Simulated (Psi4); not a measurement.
**CH3NSn (SMILES N#[C][SnH3]): TPSS/def2-SVP (core potential, sweep point 2)**

What is the energy change on altering one bond length of CH3NSn at TPSS/def2-SVP (core potential, sweep point 2)? 

The results are computed with Psi4 1.11.

## 1. The molecule

CH3NSn: 6 atoms, total charge 0, spin state singlet. SMILES: `N#[C][SnH3]`. The coordinates come from a PBE0-D4/def2-TZVP relaxation.

Bond lengths: N1–C2 1.152 Å, C2–Sn3 2.112 Å, Sn3–H4 1.695 Å, Sn3–H5 1.695 Å, Sn3–H6 1.695 Å. Angles: N1–C2–Sn3 179.8°, C2–Sn3–H4 106.1°, C2–Sn3–H5 106.0°, C2–Sn3–H6 106.1°, H4–Sn3–H5 112.7°, H4–Sn3–H6 112.6°, H5–Sn3–H6 112.6°.

## 2. A single-point energy at TPSS/def2-SVP (core potential, sweep point 2)

job.dat

```
memory 1600 MB

molecule {
  0 1
  N      2.057000    -0.924700     1.310700
  C      1.149600    -0.518100     0.728500
  Sn    -0.513900     0.221600    -0.342800
  H     -0.145000     1.830100    -0.731400
  H     -0.663700    -0.763700    -1.714300
  H     -1.841900     0.090700     0.703000
  symmetry c1
}

set basis def2-SVP
set puream true
set scf_type pk
set dft_radial_points 99
set dft_spherical_points 590

energy('tpss')
```

On the command line:

```bash
psi4 job.dat job.out -n 1
```

job.out:

```text
[...]
    !!!  WARNING: ECP capability is in beta. Please check occupations closely.  !!!
[...]
  Running in c1 symmetry.
[...]
  Nuclear repulsion =  104.330604119022212
[...]
  Multiplicity = 1
[...]
  Nalpha       = 19
  Nbeta        = 19
[...]
    Number of basis functions: 69
[...]
   @RKS iter   1:  -308.60589382894494   -1.39987e+00   7.45626e-03 ADIIS/DIIS
[...]
   @RKS iter   8:  -308.76972668501901   -2.80311e-07   6.74489e-07 DIIS
[...]
    Orbital Energies [Eh]
    ---------------------
    Doubly Occupied:
       1A    -14.108989     2A    -10.017068     3A     -4.963758
       4A     -3.337621     5A     -3.333977     6A     -3.333976
       7A     -0.982995     8A     -0.979438     9A     -0.979437
      10A     -0.975753    11A     -0.975751    12A     -0.823092
      13A     -0.533042    14A     -0.394531    15A     -0.336886
      16A     -0.336871    17A     -0.301512    18A     -0.301061
      19A     -0.301049
[...]
  @RKS Final Energy:  -308.76972668501901
   => Energetics <=
    Nuclear Repulsion Energy =            104.3306041190222118
    One-Electron Energy =                -710.1781885940470147
    Two-Electron Energy =                 328.4094800504211094
    DFT Exchange-Correlation Energy =     -31.3316222604152621
    Empirical Dispersion Energy =           0.0000000000000000
    VV10 Nonlocal Energy =                  0.0000000000000000
    Total Energy =                       -308.7697266850190090
[...]
 Multipole Moments:
 ------------------------------------------------------------------------------------
     Multipole            Electronic (a.u.)      Nuclear  (a.u.)        Total (a.u.)
 ------------------------------------------------------------------------------------
 L = 1.  Multiply by 2.5417464519 to convert [e a0] to [Debye]
 Dipole X            :        -25.5509896           24.3291123           -1.2218773
 Dipole Y            :         11.3844896          -10.8395568            0.5449327
 Dipole Z            :        -16.4396897           15.6537593           -0.7859303
 Magnitude           :                                                    1.5516515
[...]
```

Run time: 21 s. Hardware: 1 thread of AMD EPYC 7B13 (Zen 3), shared host; peak memory 0.96 GiB.

## 3. The distorted shape, same level

job.inp

```
memory 1600 mb

molecule system {
  0 1
  N      3.119370    -0.819983     0.474084
  C      2.211970    -0.413383    -0.108116
  Sn     0.548470     0.326317    -1.179416
  H      0.917370     1.934817    -1.568016
  H      0.398670    -0.658983    -2.550916
  H     -1.841900     0.090700     0.703000
  symmetry c1
}

set {
  basis def2-SVP
  puream true
  scf_type pk
  dft_radial_points 99
  dft_spherical_points 590
}

e, wfn = energy("tpss", return_wfn=True)
```

On the command line:

```bash
psi4 job.inp job.out -n 1
```

job.out:

```text
[...]
    !!!  WARNING: ECP capability is in beta. Please check occupations closely.  !!!
[...]
  Running in c1 symmetry.
[...]
  Nuclear repulsion =  100.713717068760801
[...]
  Multiplicity = 1
[...]
  Nalpha       = 19
  Nbeta        = 19
[...]
    Number of basis functions: 69
[...]
   @RKS iter   1:  -308.28026181335235   -1.18726e+00   8.98358e-03 ADIIS/DIIS
[...]
   @RKS iter  13:  -308.65839995477654   -1.47101e-08   3.25952e-07 DIIS
[...]
    Orbital Energies [Eh]
    ---------------------
    Doubly Occupied:
       1A    -14.123489     2A    -10.031429     3A     -4.987132
       4A     -3.360831     5A     -3.358694     6A     -3.355847
       7A     -1.004391     8A     -1.001303     9A     -1.001194
      10A     -0.998359    11A     -0.997863    12A     -0.836992
      13A     -0.537985    14A     -0.403364    15A     -0.352450
      16A     -0.324735    17A     -0.314592    18A     -0.314401
      19A     -0.247759
[...]
  @RKS Final Energy:  -308.65839995477654
   => Energetics <=
    Nuclear Repulsion Energy =            100.7137170687608005
    One-Electron Energy =                -702.3430870803277912
    Two-Electron Energy =                 324.1644294106618531
    DFT Exchange-Correlation Energy =     -31.1934593538714395
    Empirical Dispersion Energy =           0.0000000000000000
    VV10 Nonlocal Energy =                  0.0000000000000000
    Total Energy =                       -308.6583999547765416
[...]
 Multipole Moments:
 ------------------------------------------------------------------------------------
     Multipole            Electronic (a.u.)      Nuclear  (a.u.)        Total (a.u.)
 ------------------------------------------------------------------------------------
 L = 1.  Multiply by 2.5417464519 to convert [e a0] to [Debye]
 Dipole X            :        -23.4382916           22.8377797           -0.6005119
 Dipole Y            :         11.5465911          -10.9865563            0.5600347
 Dipole Z            :        -17.9822926           16.8281833           -1.1541093
 Magnitude           :                                                    1.4164116
[...]
```

It took 28 s on 1 thread of AMD EPYC 7B13 (Zen 3), shared host; peak memory 0.91 GiB.

## 4. Results

Level: TPSS/def2-SVP (core potential, sweep point 2).

| quantity | value |
| --- | --- |
| first shape: total energy | -308.76973 Eh |
| first shape: dipole moment | 3.94 D |
| first shape: HOMO energy | -8.19 eV |
| first shape: LUMO energy | -0.89 eV |
| first shape: HOMO–LUMO gap | 7.30 eV |
| distorted shape: total energy | -308.65840 Eh |
| distorted shape: dipole moment | 3.60 D |
| distorted shape: HOMO energy | -6.74 eV |
| distorted shape: LUMO energy | -4.68 eV |
| distorted shape: HOMO–LUMO gap | 2.07 eV |
| energy change with the Sn3–H6 bond stretched from 1.695 to 3.052 Å | 3.029 eV |

One bond (distorted shape) is far stretched, which a spin-restricted single reference describes badly; a broken-symmetry solution may lie lower. With the Sn3–H6 bond stretched from 1.695 to 3.052 Å the energy rises by 3.03 eV (292 kJ/mol). The first shape isn't relaxed at this level, so the change isn't measured from a minimum. A restricted reference can't describe the breaking bond well at this length.
